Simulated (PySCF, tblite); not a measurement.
# C4H7F3O3: geometry, infrared bands and NMR shifts

Aim: predict the infrared bands and NMR shifts of C4H7F3O3 (`COC(OC)OC(F)(F)F`).

Computed with tblite 0.8.0 and PySCF 2.14.0, with density-fitted response routines of our own, on a single molecule in the gas phase. Atoms count from 0, in the outputs and in this text.

### Step 1. The molecule as given

17 atoms, charge 0, multiplicity 1; geometry from: force field or distance geometry start.

Bonds of the start (Å): C0–O1 1.42, O1–C2 1.42, C2–O3 1.43, O3–C4 1.43, C2–O5 1.41, O5–C6 1.40, C6–F7 1.34, C6–F8 1.35, C6–F9 1.35, C0–H10 1.10, C0–H11 1.09, C0–H12 1.09, C2–H13 1.11, C4–H14 1.08, C4–H15 1.10, C4–H16 1.10.

### Step 2. Optimising the geometry with GFN2-xTB

What the job is given:

```
{"job": {"kind": "relax", "xc": "GFN2-xTB", "basis": "xTB"}, "charge": 0, "multiplicity": 1}
C     -0.362300    -2.312500    -0.315600
O      0.603500    -1.279700    -0.391000
C      0.031400     0.014400    -0.428400
O      1.005100     0.984200    -0.825700
C      2.114300     1.018100     0.076300
O     -0.563100     0.341200     0.808000
C     -1.610300     1.248000     0.607400
F     -1.191500     2.368000    -0.006900
F     -2.118600     1.582300     1.812700
F     -2.592500     0.660300    -0.109100
H     -0.975700    -2.218000     0.592500
H      0.140200    -3.277100    -0.287900
H     -1.021300    -2.283900    -1.188200
H     -0.716200     0.009200    -1.242800
H      2.658300     0.080700     0.064700
H      1.796000     1.269700     1.098300
H      2.795700     1.807300    -0.274300
```

The run is started by

```
> OMP_NUM_THREADS=1 python probes_run.py task.json out
```

This one command runs all jobs of the session in turn.

The log of the run:

```text
step      E/eV     max force
  0   -1048.75195    2.479
  1   -1049.01059    1.105
  2   -1049.07375    0.609
  3   -1049.08916    0.338
  4   -1049.10954    0.278
  5   -1049.11595    0.273
  6   -1049.12522    0.234
  7   -1049.13010    0.176
  8   -1049.13334    0.113
  9   -1049.13478    0.087
 10   -1049.13599    0.096
 11   -1049.13738    0.110
 12   -1049.13889    0.104
 13   -1049.14014    0.095
 14   -1049.14110    0.083
 15   -1049.14191    0.078
 16   -1049.14262    0.060
 17   -1049.14313    0.051
 18   -1049.14342    0.038
 19   -1049.14358    0.031
 20   -1049.14370    0.027
 21   -1049.14380    0.024
 22   -1049.14387    0.025
 23   -1049.14396    0.028
 24   -1049.14406    0.028
 25   -1049.14419    0.027
 26   -1049.14435    0.032
 27   -1049.14452    0.031
 28   -1049.14469    0.028
 29   -1049.14485    0.031
 30   -1049.14501    0.034
 31   -1049.14518    0.035
 32   -1049.14535    0.032
 33   -1049.14550    0.027
 34   -1049.14561    0.021
 35   -1049.14569    0.020
 36   -1049.14575    0.018
 37   -1049.14580    0.019
 38   -1049.14586    0.018
 39   -1049.14592    0.021
 40   -1049.14599    0.023
 41   -1049.14610    0.027
 42   -1049.14625    0.031
 43   -1049.14638    0.027
 44   -1049.14648    0.020
 45   -1049.14654    0.018
 46   -1049.14659    0.016
 47   -1049.14663    0.015
 48   -1049.14666    0.011
 49   -1049.14669    0.014
 50   -1049.14672    0.017
 51   -1049.14677    0.019
 52   -1049.14684    0.023
 53   -1049.14693    0.021
 54   -1049.14702    0.020
 55   -1049.14710    0.021
 56   -1049.14718    0.020
 57   -1049.14725    0.018
 58   -1049.14732    0.020
 59   -1049.14739    0.021
 60   -1049.14745    0.018
 61   -1049.14750    0.016
 62   -1049.14754    0.015
 63   -1049.14758    0.015
 64   -1049.14763    0.017
 65   -1049.14768    0.016
 66   -1049.14772    0.018
 67   -1049.14776    0.017
 68   -1049.14780    0.018
 69   -1049.14784    0.014
 70   -1049.14788    0.011
 71   -1049.14790    0.011
 72   -1049.14792    0.011
 73   -1049.14794    0.011
 74   -1049.14796    0.011
 75   -1049.14798    0.011
 76   -1049.14800    0.009
```

Relaxation path: (not every step is listed)

| step | energy from step 0 (eV) | largest force (eV/Å) |
| --- | --- | --- |
| 0 | 0.0000 | 2.4793 |
| 1 | -0.2586 | 1.1046 |
| 2 | -0.3218 | 0.6090 |
| 3 | -0.3372 | 0.3376 |
| 4 | -0.3576 | 0.2779 |
| 5 | -0.3640 | 0.2731 |
| 6 | -0.3733 | 0.2339 |
| 7 | -0.3782 | 0.1756 |
| 8 | -0.3814 | 0.1127 |
| 14 | -0.3891 | 0.0830 |
| 20 | -0.3918 | 0.0274 |
| 26 | -0.3924 | 0.0323 |
| 32 | -0.3934 | 0.0324 |
| 38 | -0.3939 | 0.0178 |
| 44 | -0.3945 | 0.0199 |
| 50 | -0.3948 | 0.0171 |
| 56 | -0.3952 | 0.0197 |
| 62 | -0.3956 | 0.0149 |
| 68 | -0.3958 | 0.0176 |
| 71 | -0.3959 | 0.0107 |
| 72 | -0.3960 | 0.0110 |
| 73 | -0.3960 | 0.0108 |
| 74 | -0.3960 | 0.0109 |
| 75 | -0.3960 | 0.0108 |
| 76 | -0.3960 | 0.0095 |

Close pairs (by a distance rule), those that changed most:

| bond | before (Å) | after (Å) | change (Å) |
| --- | --- | --- | --- |
| O5–C6 | 1.400 | 1.313 | -0.087 |
| C2–O3 | 1.431 | 1.346 | -0.084 |
| C2–O5 | 1.410 | 1.484 | +0.073 |
| O1–C2 | 1.415 | 1.358 | -0.057 |
| C6–F8 | 1.350 | 1.330 | -0.020 |
| C4–H16 | 1.100 | 1.086 | -0.014 |
| C4–H15 | 1.100 | 1.091 | -0.009 |
| C0–H10 | 1.100 | 1.092 | -0.008 |

The final coordinates are the input of the step that follows.

### Step 3. Harmonic vibrations with GFN2-xTB

What the job is given:

```
{"job": {"kind": "ir", "xc": "GFN2-xTB", "basis": "xTB"}, "charge": 0, "multiplicity": 1}
C     -0.350598    -2.290010    -0.258629
O      0.595496    -1.233043    -0.311280
C      0.066614     0.001661    -0.514437
O      0.997133     0.925160    -0.821275
C      2.132629     0.970804     0.047919
O     -0.645846     0.363437     0.735623
C     -1.615667     1.241562     0.628819
F     -1.235875     2.446439     0.183980
F     -2.184084     1.429735     1.816143
F     -2.599686     0.849666    -0.208861
H     -1.007232    -2.182758     0.607267
H      0.235373    -3.200964    -0.170410
H     -0.950207    -2.315082    -1.173757
H     -0.686951     0.017127    -1.322268
H      2.703274     0.044811    -0.027386
H      1.816139     1.129799     1.079807
H      2.722490     1.813686    -0.301166
```

The log of the run:

```text
mode    cm-1     km/mol
  1      -1.3      0.14
  2      56.8      0.04
  3      95.2      5.09
  4     103.7      6.00
  5     143.8      0.78
  6     149.1      5.10
  7     179.1      1.39
  8     222.1      6.97
  9     310.0      4.25
 10     334.5      0.85
 11     390.0     10.29
 12     435.5      8.45
 13     463.3      9.53
 14     547.5     39.52
 15     568.3     31.01
 16     614.5      8.90
 17     684.1      4.94
 18     798.9    441.19
 19     902.0     54.34
 20     953.9     24.09
 21    1020.2    119.89
 22    1026.7    304.86
 23    1094.1    204.24
 24    1117.2    173.63
 25    1122.2     30.96
 26    1124.3     65.90
 27    1140.4     95.62
 28    1167.1    311.54
 29    1197.6    212.51
 30    1248.0    382.17
 31    1317.6     31.21
 32    1325.2     71.87
 33    1379.1      6.54
 34    1392.4      5.42
 35    1443.0      8.24
 36    1450.9     10.07
 37    1462.6     13.06
 38    1468.9      8.23
 39    2854.8     43.62
 40    2940.9     28.44
 41    2972.3     18.24
 42    2981.6     17.43
 43    2990.8     16.58
 44    3041.6      4.29
 45    3043.4      5.45
```

Which atoms move in the most intense modes:

| cm⁻¹ | km/mol | atoms |
| --- | --- | --- |
| 799 | 441.2 | C2 46 %, O5 26 % |
| 1020 | 119.9 | C6 36 %, C0 12 %, O1 10 %, H11 10 % |
| 1027 | 304.9 | C6 42 %, C2 10 % |
| 1094 | 204.2 | C6 33 %, O1 24 %, C0 15 % |
| 1117 | 173.6 | C6 27 %, H12 18 %, C0 10 % |
| 1167 | 311.5 | C2 30 %, O3 28 % |
| 1198 | 212.5 | C2 24 %, O1 21 % |
| 1248 | 382.2 | C6 54 %, O5 26 % |

### Step 4. Shielding tensors: PBE0/pcSseg-1

Settings changed since step 3:

```diff
@@ -1,2 +1,2 @@
-{"job": {"kind": "ir", "xc": "GFN2-xTB", "basis": "xTB"}, "charge": 0, "multiplicity": 1}
+{"job": {"kind": "nmr", "xc": "PBE0", "basis": "pcSseg-1"}, "charge": 0, "multiplicity": 1}
 C     -0.350598    -2.290010    -0.258629
```

Method: GIAO PBE0/pcSseg-1 NMR shielding, non-relativistic, gas phase.

The log of the run:

```text
coarse grid: 15200 points
cycle   1  E = -680.7141715058  dE =  1.791e+00  |g| = 1.230e+00  |ddm| = 3.481e+00
cycle   2  E = -680.4862615176  dE =  2.279e-01  |g| = 1.749e+00  |ddm| = 1.429e+00
cycle   3  E = -680.9650795237  dE = -4.788e-01  |g| = 7.762e-02  |ddm| = 8.729e-01
cycle   4  E = -680.9654095036  dE = -3.300e-04  |g| = 6.505e-02  |ddm| = 7.510e-02
cycle   5  E = -680.9661000490  dE = -6.905e-04  |g| = 8.723e-03  |ddm| = 3.902e-02
cycle   6  E = -680.9661117434  dE = -1.169e-05  |g| = 2.559e-03  |ddm| = 5.908e-03
cycle   7  E = -680.9661128551  dE = -1.112e-06  |g| = 5.741e-04  |ddm| = 1.717e-03
final grid: 150872 points
cycle   8  E = -681.0752830575  dE = -5.274e-05  |g| = 1.486e-02  |ddm| = 2.560e-02
cycle   9  E = -681.0752545019  dE =  2.856e-05  |g| = 1.986e-02  |ddm| = 1.665e-02
cycle  10  E = -681.0753211799  dE = -6.668e-05  |g| = 1.076e-03  |ddm| = 9.829e-03
cycle  11  E = -681.0753214200  dE = -2.401e-07  |g| = 2.356e-04  |ddm| = 9.393e-04
cycle  12  E = -681.0753214288  dE = -8.742e-09  |g| = 1.001e-04  |ddm| = 1.813e-04
cycle  13  E = -681.0753214303  dE = -1.523e-09  |g| = 2.609e-05  |ddm| = 6.537e-05
cycle  14  E = -681.0753214304  dE = -1.146e-10  |g| = 6.983e-06  |ddm| = 1.751e-05
converged SCF energy = -681.0753214304

GIAO shielding tensors (ppm)
atom      isotropic    diamagn.    paramagn.     s11        s22        s33       span
  0 C      129.106     245.069    -115.963     99.252    104.608    183.458     84.206
  1 O      258.049     399.127    -141.079    193.385    268.446    312.314    118.929
  2 C       67.484     242.420    -174.936     43.396     71.217     87.839     44.443
  3 O      250.516     396.066    -145.550    182.776    271.706    297.066    114.290
  4 C      135.678     245.789    -110.112    109.724    113.732    183.577     73.852
  5 O      169.714     405.590    -235.877    131.593    163.927    213.621     82.028
  6 C       57.694     237.903    -180.210     49.197     54.898     68.986     19.790
  7 F      240.989     472.765    -231.776    161.551    213.372    348.045    186.494
  8 F      243.432     469.206    -225.774    176.122    198.374    355.801    179.679
  9 F      247.244     473.573    -226.330    162.274    216.496    362.961    200.686
 10 H       27.861      29.994      -2.133     23.466     26.958     33.160      9.693
 11 H       27.775      28.291      -0.516     23.626     25.511     34.187     10.561
 12 H       28.288      29.057      -0.770     25.139     25.393     34.331      9.193
 13 H       25.733      31.573      -5.840     23.418     26.245     27.535      4.117
 14 H       27.826      29.744      -1.918     22.855     26.691     33.932     11.078
 15 H       27.917      30.503      -2.586     23.316     27.088     33.348     10.031
 16 H       28.155      28.388      -0.233     24.135     25.845     34.486     10.351
```

Wall time 2.1 min (1 thread of Intel Xeon at 2.50GHz, shared host); peak memory 0.92 GiB.

Shifts follow as δ = σ(reference) − σ, with reference shieldings (ppm) from runs at the same level and on the same kind of geometry: 1H TMS 31.72, 13C TMS 186.9, 19F CFCl3 170.9, 17O H2O 336.1. The references are single molecules in the gas phase, so shifts against H2O, NH3 or PH3 are not on the usual liquid scales. Atoms listed in one row are averaged.

| atoms | environment | σ (ppm) | δ (ppm) | δ scaled to CDCl3 |
| --- | --- | --- | --- | --- |
| C6 | CF3 carbon | 57.7 | 129.2 | 124.2 |
| C2 | sp3 carbon bearing three oxygens | 67.5 | 119.4 | 114.7 |
| C0, C4 | methyl carbon bonded to O | 132.4 | 54.5 | 51.3 |
| H13 | hydrogen on an sp3 carbon bearing three oxygens | 25.73 | 5.98 | 5.75 |
| H10, H11, H12, H14, H15, H16 | hydrogen on a methyl carbon bonded to O | 27.97 | 3.75 | 3.64 |
| O5 | ether oxygen | 169.7 | 166.4 | – |
| O1, O3 | ether oxygen | 254.3 | 81.8 | – |
| F7, F8, F9 | fluorine of an OCF3 group | 243.9 | -72.9 | – |

The scaled column applies a straight-line fit of computed shieldings to shifts measured in CDCl3, and one for carbons that bear F (root-mean-square error 0.16 ppm for H, 1.9 ppm for C).

Charges from the same density, by scheme (e):

| atoms | Mulliken | IAO | Hirshfeld | ESP fit |
| --- | --- | --- | --- | --- |
| C0, C4 | -0.04 | -0.22 | -0.04 | -0.18 |
| O1, O3 | -0.49 | -0.36 | -0.13 | -0.25 |
| C2 | 0.58 | 0.44 | 0.18 | 0.27 |
| O5 | -0.51 | -0.41 | -0.16 | -0.34 |
| C6 | 0.94 | 0.95 | 0.30 | 0.69 |
| F7, F8, F9 | -0.27 | -0.29 | -0.11 | -0.21 |

Mayer bond orders: C0–O1 0.89, O1–C2 1.02, C2–O3 1.10, O3–C4 0.88, C2–O5 0.74, O5–C6 1.14, C6–F7 1.02, C6–F8 1.05, C6–F9 0.98.

### Step 5. Results

| quantity | value |
| --- | --- |
| strongest single infrared mode (GFN2-xTB) | 799 cm⁻¹, 441 km/mol |
| zero-point energy (GFN2-xTB) | 73.3 kcal/mol |
| 13C shifts against TMS (PBE0/pcSseg-1) | 129.2, 119.4, 54.5 ppm |
| 1H shifts against TMS (PBE0/pcSseg-1) | 5.98, 3.75 ppm |
| 17O shifts against H2O (PBE0/pcSseg-1) | 166.4, 81.8 ppm |
| 19F shifts against CFCl3 (PBE0/pcSseg-1) | -72.9 ppm |

In words: Relaxing lowered the energy by 0.396 eV in 76 steps; the bonded pair that moved most is O5–C6, from 1.400 to 1.313 Å. The lowest mode is slightly imaginary (1i cm⁻¹), a soft motion within the noise of the Hessian, so the minimum is not strictly shown. The strongest single mode, at 799 cm⁻¹, moves mainly C2 and O5. Unscaled tight-binding wavenumbers are off by several per cent, some by more. Its intensities can rank the bands wrongly. The most deshielded hydrogen is H13 (hydrogen on an sp3 carbon bearing three oxygens), at 5.98 ppm: its carbon carries O, an electronegative neighbour. At PBE0/pcSseg-1: The largest span, 189 ppm, is at F7, F8, F9, where the paramagnetic term is -228 ppm.
